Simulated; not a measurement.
# AsI2: structure types compared, part 2 of 3

2 trial structures of AsI2 are relaxed, then compared.

DFT PBE, scalar-relativistic, plane waves, PAW. The steps go on from the part before.

## 8. Relaxing cell and atoms (candidate B)

Input file input.yaml:

```yaml
crystal:
  lattice:
    - [7.0421265584, 0.0, 0.0]
    - [0.0, 7.0421265584, 0.0]
    - [0.0, 0.0, 4.5358407676]
  atoms:
    - { symbol: As, position: [0.0, 0.0, 0.0] }
    - { symbol: As, position: [0.5, 0.5, 0.5] }
    - { symbol: I, position: [0.306, 0.306, 0.0] }
    - { symbol: I, position: [0.194, 0.806, 0.5] }
    - { symbol: I, position: [0.694, 0.694, 0.0] }
    - { symbol: I, position: [0.806, 0.194, 0.5] }
basis:
  ecutwfc: 420
kpoints:
  mp_grid: { grid: [6, 6, 8] }
hamiltonian:
  xc: pbe
scf:
  occupations: { method: gaussian, width: 0.1 }
output:
  forces: true
  stress: true
  eigenvalues: true
relax:
  adjacent_minimum: "off"
  f_tol: 0.01
  max_steps: 80
  cell: { stress_tol: 0.05 }
```

Started as:

```bash
$ dft run input.yaml --threads 1 --pin off --max-ram 2560MiB --backend cpu --events-out ev --progress --plain --runs-dir out
```

Log:

```text
Warning: RAYON_NUM_THREADS=1 ignored (pool sized by the plan → 1); use --threads N
Engine: dft, x86_64-unknown-linux-gnu
Pseudopotentials: kind: paw
Pseudopotential: As, paw, valence charge 15, recommended cutoff 420 eV (normal), As.paw
Pseudopotential: I, paw, valence charge 17, recommended cutoff 420 eV (normal), I.paw
Functional definition: PBE
  parameter kappa = 0.804
  parameter beta = 0.06672455060314922
  exchange = pbe_x(kappa = kappa, mu = beta*pi^2/3)
  correlation = pbe_c(beta = beta)
Crystal: 6 atoms, lattice volume = 224.939 Å³
Basis set: ecut = 420 eV, 4387 PW (Γ), exchange–correlation on 96×96×64 points (8 copies of the dense FFT grid, shifted against one another)
Bands: 59, of which v1, the nominal top of the filled ones, is band 49 counted from 1 (48 counted from 0)
Symmetry: 16 space group operations
Space group: P42/mnm (ITA 136), of the structure as read, at distance tolerance 6.1e-5 Å
k-points: 50 of 288
Non-local potential: As, projectors of the file, l = 0: 2, l = 1: 2, l = 2: 3, l = 3: 1
Non-local potential: I, projectors of the file, l = 0: 2, l = 1: 2, l = 2: 2, l = 3: 2
PAW form: soft (Blöchl's): semilocal exchange-correlation on the pseudo side does not see the compensation charge
PAW one-centre angular grid: As, 590 points (default); XC on 64 Gauss nodes
PAW one-centre angular grid: I, 590 points (default); XC on 64 Gauss nodes
Initial density: superposition of atomic densities (neutral atoms: chi_scale 0, normalization atom), corrected by the library's trained network
Initial wavefunctions: pseudopotential atomic-orbital guess
Functional: x = pbe(κ = 0.804, μ = 0.2195149727645171), c = pbe(β = 0.06672455060314922)
SCF iter   1: F=—  HF=-39763.295274 eV  |F-HF|=—  |Δ(HF+E_count)|=         —  Δρ=3.51e-3  dr2=6.01e-2  ethr=1.77e-3  ⟨swp⟩=8.6  Hψ=12383  notcnv=0  defer=42
preconditioner: auto → LDOS  [metal: Δε(μ)=0.023 eV  Ē_g=9.342 eV  σ=0.100 eV  W_gap=0.13  n_scr=46 (ndim 8)  ℏωp=15.3 eV  f_vac=0.143  D(μ)=3.91/eV (n_scr^D=18)  β→1.0]
SCF iter   2: F=—  HF=-39763.278523 eV  |F-HF|=—  |Δ(HF+E_count)|=   1.68e-2  Δρ=1.38e-3  dr2=8.69e-3  ethr=6.13e-5  ⟨swp⟩=2.7  Hψ=5652  notcnv=0  defer=76
SCF iter   3: F=—  HF=-39763.276872 eV  |F-HF|=—  |Δ(HF+E_count)|=   1.65e-3  Δρ=7.28e-4  dr2=1.22e-3  ethr=8.87e-6  ⟨swp⟩=2.0  Hψ=5174  notcnv=0  defer=76
SCF iter   4: F=—  HF=-39763.276213 eV  |F-HF|=—  |Δ(HF+E_count)|=   6.60e-4  Δρ=2.10e-4  dr2=9.61e-5  ethr=1.24e-6  ⟨swp⟩=2.0  Hψ=5175  notcnv=0  defer=76
SCF iter   5: F=—  HF=-39763.276300 eV  |F-HF|=—  |Δ(HF+E_count)|=   8.73e-5  Δρ=7.11e-5  dr2=1.24e-5  ethr=9.80e-8  ⟨swp⟩=2.0  Hψ=5176  notcnv=0  defer=76
SCF iter   6: F=—  HF=-39763.276302 eV  |F-HF|=—  |Δ(HF+E_count)|=   2.20e-6  Δρ=2.16e-5  dr2=9.32e-7  ethr=1.27e-8  ⟨swp⟩=2.0  Hψ=5174  notcnv=0  defer=76
SCF iter   7: F=-39763.276303 eV  HF=-39763.276303 eV  |F-HF|=8.36e-9  |Δ(HF+E_count)|=   8.91e-7  Δρ=5.89e-6  dr2=6.61e-8  ethr=1.02e-10  ⟨swp⟩=11.0  Hψ=16610  notcnv=0
SCF 1 converged in 7 iterations: F = -39763.276303 eV  dr2 = 6.61e-8
relax step   1: F+E_penalty+E_count = -39763.27630315 eV  Δ(F+E_penalty+E_count) = +0.000e0 eV  max|allowed force component| = 1.219e-1 eV/Å  Δτ_max = 0.0000 Å  P = +0.180 GPa  Ω = 224.939 Å³  (7 SCF iters, dr2 threshold 1.00e-7 eV, accepted)
Crystal: 6 atoms, lattice volume = 225.889 Å³
Basis set: ecut = 420 eV, 4379 PW (Γ), exchange–correlation on 96×96×64 points (8 copies of the dense FFT grid, shifted against one another)
Initial density: handed on by an earlier stage of this run
Initial wavefunctions: those handed on with the density
iter 1 solved again at ethr=1.34e-5 eV; its pass at ethr=3.10e-3 eV (dr2=1.31e-2 eV) is discarded
SCF iter   1: F=—  HF=-39763.381214 eV  |F-HF|=—  |Δ(HF+E_count)|=         —  Δρ=2.89e-3  dr2=1.54e-2  ethr=1.34e-5  ⟨swp⟩=2.6  Hψ=16624  notcnv=0
preconditioner: auto → LDOS  [metal: Δε(μ)=0.056 eV  Ē_g=9.339 eV  σ=0.100 eV  W_gap=0.31  n_scr=46 (ndim 8)  ℏωp=15.2 eV  f_vac=0.143  D(μ)=2.64/eV (n_scr^D=10)  β→1.0]
SCF iter   2: F=—  HF=-39763.377752 eV  |F-HF|=—  |Δ(HF+E_count)|=   3.46e-3  Δρ=6.53e-4  dr2=1.21e-3  ethr=1.34e-5  ⟨swp⟩=2.0  Hψ=3898  notcnv=0
SCF iter   3: F=—  HF=-39763.377595 eV  |F-HF|=—  |Δ(HF+E_count)|=   1.57e-4  Δρ=2.90e-4  dr2=2.29e-4  ethr=1.23e-6  ⟨swp⟩=2.0  Hψ=5403  notcnv=0
SCF iter   4: F=—  HF=-39763.377625 eV  |F-HF|=—  |Δ(HF+E_count)|=   2.98e-5  Δρ=6.81e-5  dr2=9.45e-6  ethr=2.34e-7  ⟨swp⟩=2.0  Hψ=5398  notcnv=0
SCF iter   5: F=—  HF=-39763.377624 eV  |F-HF|=—  |Δ(HF+E_count)|=   6.23e-7  Δρ=1.73e-5  dr2=7.34e-7  ethr=9.65e-9  ⟨swp⟩=2.0  Hψ=5386  notcnv=0
SCF iter   6: F=-39763.377625 eV  HF=-39763.377625 eV  |F-HF|=8.59e-9  |Δ(HF+E_count)|=   2.70e-7  Δρ=3.38e-6  dr2=1.80e-8  ethr=6.12e-10  ⟨swp⟩=8.0  Hψ=12660  notcnv=0
SCF 2 converged in 6 iterations: F = -39763.377625 eV  dr2 = 1.80e-8
relax step   2: F+E_penalty+E_count = -39763.37762465 eV  Δ(F+E_penalty+E_count) = -1.013e-1 eV  max|allowed force component| = 1.135e-2 eV/Å  Δτ_max = 0.0796 Å  P = -0.310 GPa  Ω = 225.889 Å³  energy of the carried Pulay correction = -9.562e-5 eV  (6 SCF iters, dr2 threshold 6.00e-7 eV, accepted)
Crystal: 6 atoms, lattice volume = 221.879 Å³
Basis set: ecut = 420 eV, 4293 PW (Γ), exchange–correlation on 96×96×64 points (8 copies of the dense FFT grid, shifted against one another)
iter 1 solved again at ethr=1.24e-5 eV; its pass at ethr=3.10e-3 eV (dr2=1.22e-2 eV) is discarded
SCF iter   1: F=—  HF=-39763.448844 eV  |F-HF|=—  |Δ(HF+E_count)|=         —  Δρ=2.75e-3  dr2=1.31e-2  ethr=1.24e-5  ⟨swp⟩=2.3  Hψ=17693  notcnv=0
preconditioner: auto → LDOS  [metal: Δε(μ)=0.006 eV  Ē_g=9.368 eV  σ=0.100 eV  W_gap=0.03  n_scr=46 (ndim 8)  ℏωp=15.4 eV  f_vac=0.129  D(μ)=3.51/eV (n_scr^D=10)  β→1.0]
SCF iter   2: F=—  HF=-39763.446162 eV  |F-HF|=—  |Δ(HF+E_count)|=   2.68e-3  Δρ=7.02e-4  dr2=1.12e-3  ethr=1.24e-5  ⟨swp⟩=2.0  Hψ=3892  notcnv=0
SCF iter   3: F=—  HF=-39763.446063 eV  |F-HF|=—  |Δ(HF+E_count)|=   9.82e-5  Δρ=2.40e-4  dr2=1.40e-4  ethr=1.15e-6  ⟨swp⟩=2.0  Hψ=5402  notcnv=0
SCF iter   4: F=—  HF=-39763.446052 eV  |F-HF|=—  |Δ(HF+E_count)|=   1.10e-5  Δρ=5.31e-5  dr2=4.90e-6  ethr=1.43e-7  ⟨swp⟩=2.0  Hψ=5398  notcnv=0
SCF iter   5: F=-39763.446054 eV  HF=-39763.446054 eV  |F-HF|=2.19e-7  |Δ(HF+E_count)|=   1.61e-6  Δρ=1.02e-5  dr2=1.83e-7  ethr=6.12e-10  ⟨swp⟩=9.4  Hψ=14749  notcnv=0
SCF 3 converged in 5 iterations: F = -39763.446054 eV  dr2 = 1.83e-7
relax step   3: F+E_penalty+E_count = -39763.44605428 eV  Δ(F+E_penalty+E_count) = -6.843e-2 eV  max|allowed force component| = 6.660e-2 eV/Å  Δτ_max = 0.0719 Å  P = -0.208 GPa  Ω = 221.879 Å³  energy of the carried Pulay correction = +3.108e-4 eV  (5 SCF iters, dr2 threshold 6.00e-7 eV, accepted)
[... 10 lines left out ...]
relax step   4: F+E_penalty+E_count = -39763.45942667 eV  Δ(F+E_penalty+E_count) = -1.337e-2 eV  max|allowed force component| = 7.637e-2 eV/Å  Δτ_max = 0.0135 Å  P = -0.009 GPa  Ω = 219.363 Å³  energy of the carried Pulay correction = +5.695e-4 eV  (5 SCF iters, dr2 threshold 6.00e-7 eV, accepted)
[... 11 lines left out ...]
relax step   5: F+E_penalty+E_count = -39763.46882812 eV  Δ(F+E_penalty+E_count) = -9.401e-3 eV  max|allowed force component| = 4.268e-2 eV/Å  Δτ_max = 0.0250 Å  P = +0.075 GPa  Ω = 219.925 Å³  energy of the carried Pulay correction = +5.115e-4 eV  (6 SCF iters, dr2 threshold 3.65e-7 eV, accepted)
[... 12 lines left out ...]
relax step   6: F+E_penalty+E_count = -39763.47628404 eV  Δ(F+E_penalty+E_count) = -7.456e-3 eV  max|allowed force component| = 6.934e-3 eV/Å  Δτ_max = 0.0420 Å  P = +0.026 GPa  Ω = 222.760 Å³  energy of the carried Pulay correction = +2.209e-4 eV  (7 SCF iters, dr2 threshold 1.14e-7 eV, accepted)
Basis set: ecut = 420 eV, 4341 PW (Γ), exchange–correlation on 100×100×54 points (8 copies of the dense FFT grid, shifted against one another)
Initial wavefunctions: pseudopotential atomic-orbital guess (no wavefunctions were taken with the density)
iter 1 solved again at ethr=4.94e-7 eV; its pass at ethr=3.10e-3 eV (dr2=4.84e-4 eV) is discarded
SCF iter   1: F=—  HF=-39763.428405 eV  |F-HF|=—  |Δ(HF+E_count)|=         —  Δρ=9.32e-4  dr2=5.23e-5  ethr=4.94e-7  ⟨swp⟩=3.1  Hψ=19864  notcnv=0
preconditioner: auto → LDOS  [metal: Δε(μ)=0.004 eV  Ē_g=9.393 eV  σ=0.100 eV  W_gap=0.02  n_scr=46 (ndim 8)  ℏωp=15.3 eV  f_vac=0.138  D(μ)=5.57/eV (n_scr^D=38)  β→1.0]
SCF iter   2: F=—  HF=-39763.476577 eV  |F-HF|=—  |Δ(HF+E_count)|=   4.82e-2  Δρ=4.20e-5  dr2=6.75e-6  ethr=5.34e-8  ⟨swp⟩=3.0  Hψ=4641  notcnv=0
SCF iter   3: F=—  HF=-39763.476517 eV  |F-HF|=—  |Δ(HF+E_count)|=   5.98e-5  Δρ=1.68e-5  dr2=6.54e-7  ethr=6.88e-9  ⟨swp⟩=3.0  Hψ=5805  notcnv=0
SCF iter   4: F=—  HF=-39763.476522 eV  |F-HF|=—  |Δ(HF+E_count)|=   5.50e-6  Δρ=9.65e-6  dr2=2.62e-7  ethr=6.68e-10  ⟨swp⟩=2.0  Hψ=5412  notcnv=0
SCF iter   5: F=—  HF=-39763.476522 eV  |F-HF|=—  |Δ(HF+E_count)|=   9.81e-8  Δρ=2.68e-6  dr2=1.64e-8  ethr=2.67e-10  ⟨swp⟩=2.0  Hψ=5406  notcnv=0
SCF iter   6: F=—  HF=-39763.476522 eV  |F-HF|=—  |Δ(HF+E_count)|=   4.72e-8  Δρ=1.09e-6  dr2=4.86e-9  ethr=1.67e-11  ⟨swp⟩=2.0  Hψ=5406  notcnv=0
SCF iter   7: F=—  HF=-39763.476522 eV  |F-HF|=—  |Δ(HF+E_count)|=   1.18e-9  Δρ=3.42e-7  dr2=5.53e-10  ethr=4.96e-12  ⟨swp⟩=3.0  Hψ=5637  notcnv=0
SCF iter   8: F=-39763.476522 eV  HF=-39763.476522 eV  |F-HF|=2.18e-11  |Δ(HF+E_count)|=  9.46e-11  Δρ=1.23e-7  dr2=2.90e-11  ethr=1.00e-12  ⟨swp⟩=4.9  Hψ=12464  notcnv=0
SCF 7 converged in 8 iterations: F = -39763.476522 eV  dr2 = 2.90e-11
relax step   7: F+E_penalty+E_count = -39763.47652219 eV  Δ(F+E_penalty+E_count) = -2.382e-4 eV  max|allowed force component| = 6.934e-3 eV/Å  Δτ_max = 0.0000 Å  P = +0.027 GPa  Ω = 222.760 Å³  stress off target by 3.41e-2 GPa  SCF on the basis re-selected at this cell (its energy is not comparable with the rows above)  (8 SCF iters)
basis re-selected at this cell: Δ(F+E_penalty+E_count) = -2.382e-4 eV, ΔP = +0.001 GPa vs the last step (what re-selecting the basis moved, of the pressure what is left beyond the Pulay correction that the steps carried, after the strain that the cell walked since its last selection, with what the two solves' SCF thresholds leave and, on support functions, any second-order correction that the steps lacked; it is no measure of the basis error at this ecutwfc). The dense FFT grid was sized anew with the basis: this SCF ran on 50×50×27 points, the steps before it on 48×48×32, so part of this shift can come from that change (see relax.cell in the input reference). This SCF's stress stands 3.41e-2 GPa from its target on what of the cell is left free (relax.cell.stress_tol is 5.00e-2 GPa) and its largest allowed force component is 6.93e-3 eV/Å (relax.f_tol is 1.00e-2 eV/Å): within both
SCF converged after 8 iterations
Free energy (F): -39763.476522 eV
Harris-Foulkes:  -39763.476522 eV  (|F-HF|=2.18e-11)
Internal energy: -39763.448670 eV  (E = F + TS)
E sigma→0 (E₀):  -39763.462596 eV
Entropy (-TS):   -0.027852 eV (-4.642 meV/atom)
Fermi energy:    6.435188 eV
--- Per-component energies (eV) ---
  E_band       = -2149.515079
  E_kinetic    = 954.165395
  E_local      = -12570.426485  (includes V_loc(G=0)·N_el)
  E_nonlocal   = -1709.651702
  E_hartree    = 6516.338544
  E_xc         = -667.912349
  E_vxc        = -668.621806  (∫ρ·V_xc dr)
  E_paw        = -22926.733965  (= ΣΔE_a)
  E_vpaw       = -1187.657083  (= ΣTr[D̂ρ^β])
  E_aug_tail   = -0.000025  (compensation charges beyond the density's cutoff)
  E_ewald      = -9359.228083
  E_smearing   = -0.027852  (= −TS)
  E_closure    = 0.000000  (closes the sum)
  Σ components = -39763.476522   (vs F -39763.476522, Δ=0.00e0)
--- Forces (eV/Å), atoms counted from 1 ---
  atom   1  As     0.00000000    -0.00000000    -0.00000000
  atom   2  As    -0.00000000     0.00000000    -0.00000000
  atom   3  I      0.00693417     0.00693417    -0.00000000
  atom   4  I     -0.00693417     0.00693417    -0.00000000
  atom   5  I     -0.00693417    -0.00693417     0.00000000
  atom   6  I      0.00693417    -0.00693417     0.00000000
  max |Σ_I F_I| component: 2.60e-18 eV/Å
--- Stress (GPa, compression-positive) ---
        0.034131      -0.000000      -0.000000
       -0.000000       0.034131       0.000000
       -0.000000       0.000000       0.012018
  P = ⅓ Tr σ = 0.0268 GPa (0.268 kbar)
--- Band table (eV; the first three rows and the last of 50) ---
  k-point 0: bands = ["-39.2003", "-39.2003", "-39.2001", "-39.2001", "-39.1941", "-39.1938", "-39.1938", "-39.1936", "-39.0751", "-39.0748", "-39.0748", "-39.0744", "-39.0086", "-39.0084", "-39.0084", "-39.0082", "-38.9849", "-38.9848", "-38.9848", "-38.9848", "-30.2670", "-30.2670", "-30.2631", "-30.2631", "-30.2074", "-30.2074", "-30.1752", "-30.1752", "-30.1648", "-30.1648", "-7.8495", "-6.8645", "-6.7409", "-6.7409", "-4.5189", "-3.0276", "1.4213", "1.4213", "2.6681", "2.9009", "3.7628", "3.9224", "4.3076", "4.3076", "4.5217", "4.5217", "4.5475", "5.0042", "5.8885", "5.8885", "7.0131", "8.0283", "8.3754", "8.3754", "10.4886", "10.7651", "11.6900", "12.0448", "12.8301"]
  k-point 1: bands = ["-39.2002", "-39.2002", "-39.2000", "-39.2000", "-39.1941", "-39.1939", "-39.1939", "-39.1937", "-39.0750", "-39.0748", "-39.0748", "-39.0744", "-39.0087", "-39.0085", "-39.0085", "-39.0083", "-38.9848", "-38.9847", "-38.9847", "-38.9847", "-30.2670", "-30.2669", "-30.2632", "-30.2632", "-30.2074", "-30.2074", "-30.1752", "-30.1752", "-30.1647", "-30.1647", "-7.7540", "-6.7865", "-6.6920", "-6.6920", "-4.5664", "-3.1296", "1.5058", "1.5058", "2.3696", "2.7673", "2.8918", "3.6277", "3.6277", "4.5218", "4.5218", "4.5350", "4.9166", "4.9606", "6.2103", "6.2103", "6.8907", "7.8276", "8.5905", "8.5905", "10.8077", "11.2175", "11.9699", "12.1140", "12.2535"]
  k-point 2: bands = ["-39.1999", "-39.1999", "-39.1997", "-39.1997", "-39.1942", "-39.1940", "-39.1940", "-39.1939", "-39.0750", "-39.0748", "-39.0748", "-39.0745", "-39.0087", "-39.0086", "-39.0086", "-39.0084", "-38.9846", "-38.9845", "-38.9845", "-38.9845", "-30.2668", "-30.2667", "-30.2634", "-30.2634", "-30.2074", "-30.2074", "-30.1753", "-30.1753", "-30.1645", "-30.1645", "-7.4807", "-6.5953", "-6.5682", "-6.5682", "-4.6949", "-3.4524", "1.6862", "1.6862", "1.7149", "2.1906", "2.6633", "2.6633", "3.0534", "4.3023", "4.4364", "4.4364", "4.7983", "4.8394", "6.5461", "6.5461", "7.1926", "7.8830", "8.6232", "8.6232", "11.4160", "11.7247", "12.0772", "12.0772", "12.3589"]
  k-point 49: bands = ["-39.1996", "-39.1996", "-39.1993", "-39.1993", "-39.1942", "-39.1942", "-39.1941", "-39.1941", "-39.0748", "-39.0748", "-39.0747", "-39.0747", "-39.0087", "-39.0087", "-39.0087", "-39.0087", "-38.9842", "-38.9842", "-38.9842", "-38.9842", "-30.2665", "-30.2665", "-30.2637", "-30.2637", "-30.2074", "-30.2074", "-30.1754", "-30.1754", "-30.1643", "-30.1643", "-6.6390", "-6.6390", "-6.3895", "-6.3895", "-4.5259", "-4.5259", "1.1587", "1.1587", "1.6833", "1.6833", "2.5943", "2.5943", "3.6416", "3.6416", "4.1645", "4.1645", "4.3174", "4.3174", "7.1370", "7.1370", "7.4343", "7.4343", "8.1897", "8.1897", "11.3238", "11.3238", "11.3509", "11.3509", "12.3382"]
--- Relaxed structure (6 steps of the walk, 6 accepted, 1 SCFs on fresh bases) ---
  F+E_penalty+E_count = -39763.47652219 eV   max|allowed force component| = 6.934e-3 eV/Å   (the final SCF, on the basis selected at the relaxed cell)
  cell:  # Å, volume = 222.7597 Å³
    - [7.441247220995271, -5.575226334135591e-34, 0.0]
    - [-5.575226334135591e-34, 7.441247220995271, 0.0]
    - [0.0, 0.0, 4.022954057059488]
  atoms:
    - { symbol: As, position: [-1.642234497956311e-19, 2.4633517469344386e-19, 0.0] }
    - { symbol: As, position: [0.5, 0.5, 0.5000000000000001] }
    - { symbol: I, position: [0.2961636467034349, 0.2961636467034349, 0.0] }
    - { symbol: I, position: [0.2038363532965651, 0.796163646703435, 0.5000000000000001] }
    - { symbol: I, position: [0.7038363532965654, 0.7038363532965654, 0.0] }
    - { symbol: I, position: [0.796163646703435, 0.2038363532965651, 0.5000000000000001] }
```

Run time: 8.7 min. Hardware: 1 thread of Intel Xeon Platinum 8259CL at 2.50GHz (Skylake/Cascade Lake), shared host; peak memory 0.81 GiB.

Relaxation path:

```
step  E - E(step 1) (eV/cell)  largest force component (eV/Å)  pressure (GPa)  volume (Å³)
   1                   0.0000                          0.1219            0.18       224.94
   2                  -0.1013                          0.0113           -0.31       225.89
   3                  -0.1698                          0.0666           -0.21       221.88
   4                  -0.1831                          0.0764           -0.01       219.36
   5                  -0.1925                          0.0427            0.08       219.92
   6                  -0.2000                          0.0069            0.03       222.76
   7                  -0.2002                          0.0069            0.03       222.76
```

Step 1 is the start. Step 7 repeats the geometry before it on a plane-wave basis chosen anew for that cell, so its energy need not be comparable with the rows above.

|  | before | after | change |
| --- | --- | --- | --- |
| a (Å) | 7.042 | 7.441 | +5.7 % |
| b (Å) | 7.042 | 7.441 | +5.7 % |
| c (Å) | 4.536 | 4.023 | -11.3 % |
| volume (Å³/atom) | 37.49 | 37.13 | -1.0 % |
| shortest distance (Å) | 2.979 | 2.941 | -1.3 % |
| space group (0.01 Å) | P4_2/mnm | P4_2/mnm | same |

Forces and stress were held to the start's 16 operations: a distortion of lower symmetry was not tested.

## 9. Changing settings: xc r2scan, occupations.method tetrahedron_uncorrected, preconditioner resta, width left out

Input file input.yaml:

```yaml
crystal:
  lattice:
    - [7.441247221, 0.0, 0.0]
    - [0.0, 7.441247221, 0.0]
    - [0.0, 0.0, 4.0229540571]
  atoms:
    - { symbol: As, position: [0.0, 0.0, 0.0] }
    - { symbol: As, position: [0.5, 0.5, 0.5] }
    - { symbol: I, position: [0.2961636467, 0.2961636467, 0.0] }
    - { symbol: I, position: [0.2038363533, 0.7961636467, 0.5] }
    - { symbol: I, position: [0.7038363533, 0.7038363533, 0.0] }
    - { symbol: I, position: [0.7961636467, 0.2038363533, 0.5] }
basis:
  ecutwfc: 420
kpoints:
  mp_grid: { grid: [6, 6, 8] }
hamiltonian:
  xc: r2scan
scf:
  occupations: { method: tetrahedron_uncorrected }
  mixing: { preconditioner: resta }
output:
  forces: true
  eigenvalues: true
  stress: true
```

Started as:

```bash
$ dft run input.yaml --threads 1 --pin off --max-ram 2560MiB --backend cpu --events-out ev --progress --plain --runs-dir out
```

Log, shortened:

```text
Warning: basis.ecutwfc = 420 eV is below the records' recommended 500 eV, and the density's cutoff is lower with it unless basis.ecutrho_ratio is high enough to keep the records' density cutoff: compare with a run at a higher cutoff
Warning: RAYON_NUM_THREADS=1 ignored (pool sized by the plan → 1); use --threads N
[...]
Pseudopotentials: kind: paw
Pseudopotential: As, paw, valence charge 15, recommended cutoff 500 eV (meta_gga), As.paw
Pseudopotential: I, paw, valence charge 17, recommended cutoff 500 eV (meta_gga), I.paw
Functional definition: r2SCAN
[...]
--- Forces (eV/Å), atoms counted from 1 ---
  atom   1  As     0.00000000     0.00000000     0.00000000
  atom   2  As     0.00000000    -0.00000000     0.00000000
  atom   3  I      0.06530381     0.06530381     0.00000000
  atom   4  I     -0.06530381     0.06530381     0.00000000
  atom   5  I     -0.06530381    -0.06530381     0.00000000
  atom   6  I      0.06530381    -0.06530381     0.00000000
[...]
--- Stress (GPa, compression-positive) ---
       -0.389888       0.000000       0.000000
        0.000000      -0.389888       0.000000
        0.000000       0.000000      -0.790429
  P = ⅓ Tr σ = -0.5234 GPa (-5.234 kbar)
--- Band table (eV; the first three rows and the last of 50) ---
[...]
```

It took 94 s on 1 thread of Intel Xeon Platinum 8259CL at 2.50GHz (Skylake/Cascade Lake), shared host; peak memory 0.99 GiB.

```tsv
run	ending	energy change	pressure (GPa)	gap (eV)	force (eV/Å)	cycles	time
step 8	converged	-	0.0	0.00	0.01	-	8.7 min
variant	converged	not comparable	-0.5	0.00	0.09	7	94 s
```

After a change of functional the difference of the totals has no physical meaning; the pressure goes from 0.0 to -0.5 GPa and the largest force goes from 0.01 to 0.09 eV/Å. The smearing changed too. The cutoff is under what these potentials recommend, as the log warns, so basis error is mixed in.

[end of part 2 of 3]
